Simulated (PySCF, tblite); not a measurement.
# C₇H₉B₂N: geometry, infrared bands and NMR shifts

What infrared bands and NMR shifts should C₇H₉B₂N (`BBC1=C(n2cccc2)C1`) show?

The runs use tblite 0.8.0 and PySCF 2.14.0, with density-fitted response routines of our own; the level of theory stands in each step. All values are computed, except where a source is named. Atoms count from 0, in the outputs and in this text.

## 1. The starting structure

19 atoms, charge 0, multiplicity 1; geometry from: force field or distance geometry start.

Bonds of the start (Å): B0–B1 1.69, B1–C2 1.54, C2–C3 1.36, C3–N4 1.43, N4–C5 1.35, C5–C6 1.39, C6–C7 1.40, C7–C8 1.37, C3–C9 1.46, C9–C2 1.48, C8–N4 1.35, B0–H10 1.15, B0–H11 1.20, B1–H12 1.22, C5–H13 1.10, C6–H14 1.08, C7–H15 1.09, C8–H16 1.10, C9–H17 1.11, C9–H18 1.13.

## 2. Relaxing the molecule with GFN2-xTB

The job: settings as JSON, then the geometry in Å.

```
{"job": {"kind": "relax", "xc": "GFN2-xTB", "basis": "xTB"}, "charge": 0, "multiplicity": 1}
B      3.243500    -1.157600     0.194400
B      2.544400     0.153900     0.988800
C      1.500600     0.943500     0.174500
C      0.210300     0.915900    -0.242700
N     -0.999200     0.152800    -0.183900
C     -1.291900    -0.992500    -0.839500
C     -2.590800    -1.357400    -0.492600
C     -3.058200    -0.383100     0.392400
C     -2.056200     0.540300     0.561300
C      1.008200     2.072200    -0.653200
H      4.304900    -1.455100     0.536900
H      2.560900    -1.921900    -0.424700
H      2.261000    -0.114600     2.146400
H     -0.611100    -1.537400    -1.517200
H     -3.109900    -2.230700    -0.847000
H     -4.030500    -0.324900     0.884100
H     -2.071200     1.450000     1.181600
H      1.357200     2.178900    -1.700400
H      0.818500     3.076800    -0.166600
```

The run is started by

```console
$ OMP_NUM_THREADS=1 python probes_run.py task.json out
```

This one command runs all jobs of the session in turn.

Output:

```text
step      E/eV     max force
  0    -675.13013    2.610
  1    -675.41131    1.633
  2    -675.50964    1.168
  3    -675.60920    0.960
  4    -675.63816    0.596
  5    -675.65210    0.311
  6    -675.67048    0.462
  7    -675.68901    0.418
  8    -675.70270    0.293
  9    -675.71257    0.239
 10    -675.72083    0.307
 11    -675.72975    0.315
 12    -675.73970    0.257
 13    -675.74901    0.229
 14    -675.75695    0.227
 15    -675.76551    0.242
 16    -675.77750    0.356
 17    -675.79081    0.367
 18    -675.80258    0.258
 19    -675.81387    0.230
 20    -675.82348    0.208
 21    -675.83244    0.214
 22    -675.84076    0.208
 23    -675.84604    0.315
 24    -675.85416    0.205
 25    -675.86192    0.204
 26    -675.87324    0.193
 27    -675.87792    0.163
 28    -675.88204    0.139
 29    -675.88596    0.168
 30    -675.89079    0.159
 31    -675.89509    0.162
 32    -675.89835    0.136
 33    -675.90055    0.188
 34    -675.90275    0.199
 35    -675.90572    0.166
 36    -675.91036    0.104
 37    -675.91253    0.131
 38    -675.91700    0.217
 39    -675.92085    0.176
 40    -675.92514    0.139
 41    -675.92808    0.130
 42    -675.93180    0.247
 43    -675.93650    0.244
 44    -675.94224    0.296
 45    -675.94782    0.148
 46    -675.95315    0.161
 47    -675.95822    0.265
 48    -675.96781    0.384
 49    -675.97866    0.391
 50    -675.99021    0.291
 51    -676.00129    0.301
 52    -676.01220    0.344
 53    -676.02116    0.315
 54    -676.03507    0.259
 55    -676.05010    0.216
 56    -676.05663    0.204
 57    -676.06481    0.204
 58    -676.07214    0.253
 59    -676.07821    0.185
 60    -676.08243    0.171
 61    -676.08503    0.112
 62    -676.08869    0.120
 63    -676.09391    0.194
 64    -676.09833    0.164
 65    -676.10214    0.130
 66    -676.10508    0.136
 67    -676.10831    0.167
 68    -676.11186    0.154
 69    -676.11691    0.139
 70    -676.12367    0.205
 71    -676.13288    0.255
 72    -676.14507    0.310
 73    -676.15833    0.324
 74    -676.16618    0.327
 75    -676.17201    0.255
 76    -676.17351    0.356
 77    -676.18213    0.146
 78    -676.18528    0.125
 79    -676.19275    0.173
 80    -676.19775    0.190
 81    -676.20202    0.113
 82    -676.20459    0.107
 83    -676.20679    0.109
 84    -676.20931    0.111
 85    -676.21274    0.121
 86    -676.21667    0.196
 87    -676.22115    0.152
 88    -676.22639    0.152
 89    -676.23106    0.134
 90    -676.23417    0.113
 91    -676.23666    0.098
 92    -676.23929    0.143
 93    -676.24175    0.113
 94    -676.24383    0.080
 95    -676.24467    0.064
 96    -676.24549    0.067
 97    -676.24620    0.072
 98    -676.24723    0.085
 99    -676.24865    0.098
100    -676.25059    0.118
101    -676.25317    0.131
102    -676.25681    0.191
103    -676.26196    0.210
104    -676.26807    0.203
105    -676.27344    0.136
106    -676.27601    0.088
107    -676.27786    0.093
108    -676.28029    0.098
109    -676.28180    0.097
110    -676.28285    0.072
111    -676.28387    0.106
112    -676.28533    0.092
113    -676.28691    0.074
114    -676.28799    0.062
115    -676.28902    0.069
116    -676.29018    0.063
117    -676.29136    0.070
118    -676.29225    0.061
119    -676.29285    0.060
120    -676.29337    0.056
121    -676.29389    0.058
122    -676.29431    0.055
123    -676.29467    0.057
124    -676.29504    0.053
125    -676.29554    0.051
126    -676.29615    0.056
127    -676.29677    0.048
128    -676.29730    0.053
129    -676.29777    0.061
130    -676.29827    0.060
131    -676.29881    0.052
132    -676.29930    0.048
133    -676.29961    0.033
134    -676.29977    0.029
135    -676.29991    0.034
136    -676.30012    0.033
137    -676.30042    0.050
138    -676.30073    0.039
139    -676.30095    0.040
140    -676.30106    0.021
141    -676.30113    0.017
142    -676.30118    0.019
143    -676.30123    0.018
144    -676.30128    0.016
145    -676.30133    0.015
146    -676.30139    0.015
147    -676.30145    0.019
148    -676.30150    0.019
149    -676.30156    0.016
150    -676.30161    0.017
151    -676.30167    0.017
152    -676.30172    0.014
153    -676.30176    0.012
154    -676.30179    0.011
155    -676.30184    0.016
156    -676.30189    0.021
157    -676.30196    0.020
158    -676.30202    0.016
159    -676.30208    0.019
160    -676.30215    0.018
161    -676.30226    0.028
162    -676.30240    0.037
163    -676.30258    0.043
164    -676.30276    0.040
165    -676.30291    0.032
166    -676.30303    0.032
167    -676.30315    0.026
168    -676.30326    0.027
169    -676.30338    0.023
170    -676.30352    0.021
171    -676.30360    0.018
172    -676.30368    0.019
173    -676.30376    0.020
174    -676.30385    0.019
175    -676.30394    0.017
176    -676.30401    0.016
177    -676.30407    0.021
178    -676.30412    0.018
179    -676.30417    0.019
180    -676.30424    0.017
181    -676.30430    0.019
182    -676.30441    0.025
183    -676.30459    0.052
184    -676.30489    0.053
185    -676.30537    0.066
186    -676.30590    0.052
187    -676.30629    0.055
188    -676.30661    0.036
189    -676.30679    0.027
190    -676.30690    0.019
191    -676.30696    0.015
192    -676.30701    0.014
193    -676.30704    0.015
194    -676.30707    0.014
195    -676.30709    0.015
196    -676.30713    0.014
197    -676.30720    0.019
198    -676.30728    0.022
199    -676.30733    0.033
200    -676.30743    0.016
201    -676.30747    0.016
202    -676.30750    0.013
203    -676.30751    0.008
```

The steps of the relaxation: (not every step is listed)

```csv
step,energy from step 0 (eV),largest force (eV/Å)
0,0.0000,2.6101
1,-0.2812,1.6325
2,-0.3795,1.1678
3,-0.4791,0.9603
4,-0.5080,0.5961
5,-0.5220,0.3112
6,-0.5403,0.4619
7,-0.5589,0.4185
8,-0.5726,0.2931
27,-0.7478,0.1628
46,-0.8230,0.1615
65,-0.9720,0.1298
84,-1.0792,0.1114
103,-1.1318,0.2100
122,-1.1642,0.0550
141,-1.1710,0.0170
160,-1.1720,0.0184
179,-1.1740,0.0186
198,-1.1771,0.0220
199,-1.1772,0.0333
200,-1.1773,0.0164
201,-1.1773,0.0161
202,-1.1774,0.0135
203,-1.1774,0.0081
```

Distances of close pairs at the start and the end, largest changes first:

```csv
bond,before (Å),after (Å),change (Å)
C3–N4,1.431,1.342,-0.089
B0–B1,1.685,1.634,-0.052
C9–H18,1.132,1.085,-0.047
C2–C9,1.484,1.529,+0.045
B1–H12,1.222,1.180,-0.042
C5–C6,1.393,1.360,-0.033
B1–C2,1.541,1.509,-0.033
C5–H13,1.104,1.072,-0.032
```

The end geometry stands in the next job.

## 3. Infrared spectrum with GFN2-xTB

The job: settings as JSON, then the geometry in Å.

```
{"job": {"kind": "ir", "xc": "GFN2-xTB", "basis": "xTB"}, "charge": 0, "multiplicity": 1}
B      2.939142    -1.503908     0.056972
B      2.821569     0.101728     0.333659
C      1.504786     0.837370     0.304035
C      0.186946     0.826028     0.153330
N     -0.968687     0.182437    -0.075621
C     -1.091553    -1.167841    -0.309687
C     -2.409192    -1.447921    -0.497118
C     -3.126205    -0.227559    -0.374921
C     -2.218758     0.752080    -0.117201
C      0.756124     2.163430     0.436751
H      3.112814    -1.953608    -1.014411
H      2.872711    -2.304036     0.915062
H      3.774821     0.755222     0.571366
H     -0.222640    -1.795855    -0.318819
H     -2.834473    -2.411120    -0.699118
H     -4.187142    -0.106008    -0.469145
H     -2.345745     1.804775     0.041113
H      0.814706     2.897331    -0.360432
H      0.610973     2.606707     1.416723
```

Output:

```text
mode    cm-1     km/mol
  1      27.0      0.06
  2      59.8      0.16
  3      67.2      0.05
  4     131.0      0.21
  5     147.3      0.97
  6     206.2      0.06
  7     299.6      0.33
  8     310.7      0.94
  9     405.5      3.94
 10     460.7      2.78
 11     465.4      0.14
 12     505.9      4.04
 13     574.3      0.03
 14     586.0      2.71
 15     667.8     57.97
 16     761.7     56.89
 17     767.6      0.04
 18     780.9     27.32
 19     810.7     28.39
 20     826.6      2.96
 21     830.6      2.14
 22     847.7      0.04
 23     862.2     66.01
 24     896.2      5.25
 25     976.6      1.87
 26     996.2     42.27
 27    1024.9      4.82
 28    1032.4     27.40
 29    1066.8     31.44
 30    1076.1      3.78
 31    1085.3     32.34
 32    1161.0     72.08
 33    1178.7     17.42
 34    1182.3     10.06
 35    1200.6     15.69
 36    1335.3      1.21
 37    1350.4     22.41
 38    1430.2     14.21
 39    1474.5      4.67
 40    1482.6    213.57
 41    1567.3      1.73
 42    1854.2    607.32
 43    2547.1    187.61
 44    2596.3    110.07
 45    2606.2    142.86
 46    2999.7     53.43
 47    3017.8     72.30
 48    3161.2      1.92
 49    3165.8     15.50
 50    3174.5     33.24
 51    3180.2     18.08
```

Which atoms move in the most intense modes:

```csv
cm⁻¹,km/mol,atoms
862,66.0,"B0 20 %, H12 17 %, B1 17 %, C2 11 %"
1161,72.1,"B1 19 %, C2 11 %"
1483,213.6,"N4 22 %, C5 20 %, C8 19 %"
1854,607.3,"C3 54 %, C2 35 %"
2547,187.6,H12 92 %
2596,110.1,"H11 61 %, H10 34 %"
2606,142.9,"H10 58 %, H11 31 %, B0 11 %"
3018,72.3,"H17 52 %, H18 44 %"
```

## 4. Nuclear shieldings: PBE0/pcSseg-1

The job, as its differences from that of step 3:

```diff
@@ -1,2 +1,2 @@
-{"job": {"kind": "ir", "xc": "GFN2-xTB", "basis": "xTB"}, "charge": 0, "multiplicity": 1}
+{"job": {"kind": "nmr", "xc": "PBE0", "basis": "pcSseg-1"}, "charge": 0, "multiplicity": 1}
 B      2.939142    -1.503908     0.056972
```

With the program's defaults for keys left out, this is: GIAO PBE0/pcSseg-1 NMR shielding, non-relativistic, gas phase.

Output:

```text
coarse grid: 16416 points
cycle   1  E = -375.8224452565  dE =  1.891e+00  |g| = 5.426e-01  |ddm| = 4.139e+00
cycle   2  E = -375.6499978863  dE =  1.724e-01  |g| = 1.021e+00  |ddm| = 1.435e+00
cycle   3  E = -375.9000347602  dE = -2.500e-01  |g| = 1.359e-01  |ddm| = 9.899e-01
cycle   4  E = -375.9044847657  dE = -4.450e-03  |g| = 4.029e-02  |ddm| = 1.640e-01
cycle   5  E = -375.9048438186  dE = -3.591e-04  |g| = 1.538e-02  |ddm| = 5.594e-02
cycle   6  E = -375.9049116814  dE = -6.786e-05  |g| = 4.895e-03  |ddm| = 2.221e-02
cycle   7  E = -375.9049179472  dE = -6.266e-06  |g| = 1.125e-03  |ddm| = 5.558e-03
final grid: 160216 points
cycle   8  E = -375.9607774543  dE = -5.310e-05  |g| = 7.968e-03  |ddm| = 5.990e-02
cycle   9  E = -375.9607740725  dE =  3.382e-06  |g| = 9.121e-03  |ddm| = 1.770e-02
cycle  10  E = -375.9607942050  dE = -2.013e-05  |g| = 1.914e-03  |ddm| = 9.307e-03
cycle  11  E = -375.9607950465  dE = -8.415e-07  |g| = 5.101e-04  |ddm| = 1.999e-03
cycle  12  E = -375.9607951045  dE = -5.799e-08  |g| = 1.418e-04  |ddm| = 5.194e-04
cycle  13  E = -375.9607951086  dE = -4.064e-09  |g| = 4.692e-05  |ddm| = 1.496e-04
cycle  14  E = -375.9607951091  dE = -5.263e-10  |g| = 1.636e-05  |ddm| = 6.421e-05
converged SCF energy = -375.9607951091

GIAO shielding tensors (ppm)
atom      isotropic    diamagn.    paramagn.     s11        s22        s33       span
  0 B       -9.315     197.376    -206.691   -138.651    -27.300    138.005    276.657
  1 B       26.518     192.277    -165.760    -62.500     14.932    127.122    189.621
  2 C       93.951     252.868    -158.917    -14.649    105.945    190.557    205.207
  3 C       30.602     254.305    -223.703   -104.931     57.177    139.560    244.491
  4 N       63.386     331.615    -268.230     -7.258     18.727    178.687    185.945
  5 C       60.610     252.899    -192.289    -24.004     71.723    134.111    158.116
  6 C       63.901     258.529    -194.627    -24.223     55.425    160.502    184.725
  7 C       66.684     259.434    -192.751    -19.107     56.552    162.605    181.712
  8 C       60.074     248.629    -188.555    -19.606     70.596    129.231    148.837
  9 C      172.977     256.640     -83.663    139.704    149.604    229.624     89.920
 10 H       21.395      30.281      -8.886      8.262     25.207     30.716     22.454
 11 H       21.383      30.305      -8.922      8.235     25.165     30.751     22.516
 12 H       23.469      27.973      -4.504     17.339     25.433     27.633     10.294
 13 H       24.877      34.306      -9.430     20.937     26.062     27.631      6.694
 14 H       24.935      32.287      -7.352     22.601     25.524     26.678      4.077
 15 H       25.052      31.179      -6.127     22.777     25.669     26.710      3.933
 16 H       24.646      30.486      -5.840     21.067     25.909     26.961      5.894
 17 H       29.957      31.408      -1.450     25.300     26.426     38.146     12.846
 18 H       29.974      31.417      -1.442     25.319     26.424     38.180     12.861
```

Wall time 33 s (1 thread of Arm Neoverse V2, shared host); peak memory 0.95 GiB.

The references, computed at this level on geometries of the same kind, shield at (ppm): 1H TMS 31.72, 13C TMS 186.9, 15N NH3 267.7, 11B BF3·OEt2 100.1. Their shielding less the atom's gives the shift. The references are single molecules in the gas phase, so shifts against H2O, NH3, PH3, H3PO4 or CFCl3 are not on the usual liquid scales and can be off by tens of ppm. Atoms listed in one row are averaged.

```csv
atoms,environment,σ (ppm),δ (ppm),δ scaled to CDCl3
C3,fully substituted alkene carbon,30.6,156.3,150.7
"C5, C8",aromatic CH next to a ring nitrogen,60.3,126.6,121.6
"C6, C7",aromatic CH,65.3,121.6,116.8
C2,fully substituted alkene carbon,94.0,93.0,88.8
C9,three-membered-ring carbon,173.0,13.9,11.7
"H10, H11",hydrogen on a boron bonded to B,21.39,10.33,–
H12,"hydrogen on a boron bonded to C, B",23.47,8.25,–
"H13, H16",hydrogen on an aromatic CH next to a ring nitrogen,24.76,6.96,6.66
"H14, H15",hydrogen on an aromatic CH,24.99,6.72,6.44
"H17, H18",hydrogen on a three-membered-ring carbon,29.97,1.75,1.76
B0,"boron bonded to B, 2 H",-9.3,109.4,–
B1,"boron bonded to C, B, H",26.5,73.6,–
N4,pyrrole-type ring nitrogen,63.4,204.3,–
```

The scaled column applies a straight-line fit of computed shieldings to shifts measured in CDCl3 (root-mean-square error 0.16 ppm for H, 1.9 ppm for C).

Charges from the same density, by scheme (e):

```csv
atoms,Mulliken,IAO,Hirshfeld,ESP fit
B0,-0.10,-0.07,0.08,0.26
B1,0.18,-0.05,0.06,-0.05
C2,-0.30,-0.14,-0.10,-0.03
C3,0.22,0.15,0.08,0.00
N4,-0.62,-0.03,0.02,0.36
"C5, C8",0.17,-0.10,-0.02,-0.31
"C6, C7",-0.16,-0.20,-0.08,-0.19
C9,-0.15,-0.29,-0.09,-0.32
```

Mayer bond orders: B0–B1 1.06, B1–C2 1.12, C2–C3 1.49, C3–N4 1.04, N4–C5 1.07, C5–C6 1.57, C6–C7 1.29, C7–C8 1.57, C3–C9 1.01, C9–C2 0.89, C8–N4 1.07.

Ring of atoms C2, C3, C9: NICS(0) -26.5, NICS(1) -6.6, NICS(1)zz -13.5 ppm (means of both faces).

In rings of three or four atoms NICS is ruled by the nearby σ bonds, so it says little on aromaticity.

Ring of atoms N4, C5, C6, C7, C8: NICS(0) -10.4, NICS(1) -9.4, NICS(1)zz -24.2 ppm (means of both faces).

## 5. Outcome

| quantity | value |
| --- | --- |
| strongest single infrared mode (GFN2-xTB) | 1854 cm⁻¹, 607 km/mol |
| zero-point energy (GFN2-xTB) | 87.5 kcal/mol |
| 13C shifts against TMS (PBE0/pcSseg-1, means over atoms taken as alike) | 156.3, 126.6, 121.6, 93.0, 13.9 ppm |
| 1H shifts against TMS (PBE0/pcSseg-1, means over atoms taken as alike) | 10.33, 8.25, 6.96, 6.72, 1.75 ppm |
| 11B shifts against BF3·OEt2 (PBE0/pcSseg-1) | 109.4, 73.6 ppm |
| 15N shifts against NH3 (PBE0/pcSseg-1) | 204.3 ppm |

**Reading.** The optimisation took 203 steps and gained 1.177 eV; among the close pairs (by a distance rule), C3–N4 changed most, from 1.431 to 1.342 Å. No mode is imaginary among the 51: a minimum at this level. The strongest single mode, at 1854 cm⁻¹, moves mainly C3 and C2. GFN2-xTB is a fitted tight-binding method: band positions and strengths are rough. Its intensities can rank the bands wrongly. At PBE0/pcSseg-1: The largest span, 277 ppm, is at B0, where the paramagnetic term is -207 ppm. NICS(1)zz of -24 ppm above the planar ring from N4 marks a diatropic (aromatic) ring current.
